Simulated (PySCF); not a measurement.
**MP2/pc-1 run of CHAlClNO (SMILES O=C=[N][AlH][Cl])**

What is the vertical singlet–triplet gap of CHAlClNO at MP2/pc-1? 

The calculation is run with PySCF 2.14.0.

## 1. Starting point

CHAlClNO: 6 atoms, total charge 0, spin state singlet. As SMILES, `O=C=[N][AlH][Cl]`. The shape is that of a PBE0-D4/def2-TZVP optimisation. This is one conformer, not always the lowest.

Bond lengths: O1–C2 1.164 Å, C2–N3 1.197 Å, N3–Al4 1.756 Å, Al4–Cl5 2.083 Å, Al4–H6 1.562 Å. Angles: O1–C2–N3 179.3°, C2–N3–Al4 173.9°, N3–Al4–Cl5 117.9°, N3–Al4–H6 120.9°, Cl5–Al4–H6 121.2°.

## 2. The energy at MP2/pc-1

File calc.py:

```python
from pyscf import gto, scf, mp

mol = gto.M(
    atom='''
O     -1.121741    -3.361445    -4.292324
C     -0.801622    -2.053376    -2.554154
N     -0.498888    -0.712238    -0.758914
Al     0.277601     1.297297     1.765760
Cl     3.949906     2.705710     1.937536
H     -1.725887     2.003299     3.814790
''',
    verbose=3,
    charge=0,
    max_memory=1860,
    basis='pc-1',
    unit='bohr',
    spin=0,
)

calc0 = scf.RHF(mol)
calc0.conv_tol = 1e-10
calc0.kernel()
if not calc0.converged:
    calc0 = calc0.newton().run(calc0.mo_coeff, calc0.mo_occ)

pt = mp.MP2(calc0, frozen=13).run()
e_final = pt.e_tot
print('E(%s) = %.9f' % ('MP2', e_final))
```

On the command line:

```
$ OMP_NUM_THREADS=1 python calc.py
```

Output:

```text
converged SCF energy = -869.259367136834
E(RMP2) = -869.902813176001  E_corr = -0.643446039167328
E(SCS-RMP2) = -869.879975495965  E_corr = -0.620608359131012
E(MP2) = -869.902813176
```

Run time: 2.2 s. Hardware: 1 thread of Intel Xeon Platinum 8175M at 2.50GHz (Skylake/Cascade Lake), shared host; peak memory 0.18 GiB.

## 3. The triplet at the same level

File calc.py:

```python
from pyscf import gto, mp

mol = gto.M(
    atom='''
O       -0.593600      -1.778800      -2.271400
C       -0.424200      -1.086600      -1.351600
N       -0.264000      -0.376900      -0.401600
Al       0.146900       0.686500       0.934400
Cl       2.090200       1.431800       1.025300
H       -0.913300       1.060100       2.018700
''',
    verbose=3,
    max_memory=1860,
    basis='pc-1',
    spin=2,
)

mf = mol.UHF()
mf.conv_tol = 1e-10
mf.kernel()
if not mf.converged:
    mf = mf.newton().run(mf.mo_coeff, mf.mo_occ)

pt = mp.MP2(mf, frozen=13).run()
etot = pt.e_tot
print(f'total energy: {etot:.8f} hartree')
```

On the command line:

```
$ OMP_NUM_THREADS=1 python calc.py
```

Output:

```text
WARN: HOMO 0.0234043925486418 >= LUMO -0.350434137304416

WARN: HOMO -0.197914550562853 >= LUMO -0.273537731588953

WARN: HOMO -0.171894281505315 >= LUMO -0.192092684941721

converged SCF energy = -869.032198810679  <S^2> = 2.1339565  2S+1 = 3.0880133
E(UMP2) = -869.638895953431  E_corr = -0.606697142752252
E(SCS-UMP2) = -869.616036173763  E_corr = -0.583837363084885
total energy: -869.63889595 hartree
```

Run time: 3.9 s. Hardware: 1 thread of Intel Xeon Platinum 8175M at 2.50GHz (Skylake/Cascade Lake), shared host; peak memory 0.2 GiB.

## 4. What came out

At MP2/pc-1, 13 core orbitals frozen:

| quantity | value |
| --- | --- |
| singlet: total energy | -869.90281 Eh |
| singlet: dipole moment (Hartree–Fock density) | 1.97 D |
| singlet: HOMO energy (Hartree–Fock orbitals) | -12.39 eV |
| singlet: LUMO energy (Hartree–Fock orbitals) | 1.16 eV |
| singlet: HOMO–LUMO gap (Hartree–Fock orbitals) | 13.55 eV |
| singlet: correlation energy (13 core orbitals frozen) | -643.4 mEh |
| triplet: total energy | -869.63890 Eh |
| triplet: dipole moment (Hartree–Fock density) | 5.39 D |
| triplet: HOMO energy (Hartree–Fock orbitals) (highest over α and β) | -4.78 eV |
| triplet: LUMO energy (Hartree–Fock orbitals) (lowest over α and β) | -2.98 eV |
| triplet: correlation energy (13 core orbitals frozen) | -606.7 mEh |
| triplet: ⟨S²⟩ of the reference determinant | 2.134 |
| vertical energy of the triplet above the singlet | 7.182 eV |

What this shows: At this shape the triplet lies 7.18 eV (166 kcal/mol) above the singlet. Mulliken charges (singlet) of the mean-field density run from -0.91 on N3 to +1.23 on Al4; they depend strongly on the basis. ⟨S²⟩ (triplet) is 2.13 where a pure triplet has 2.00: the reference is spin-contaminated.
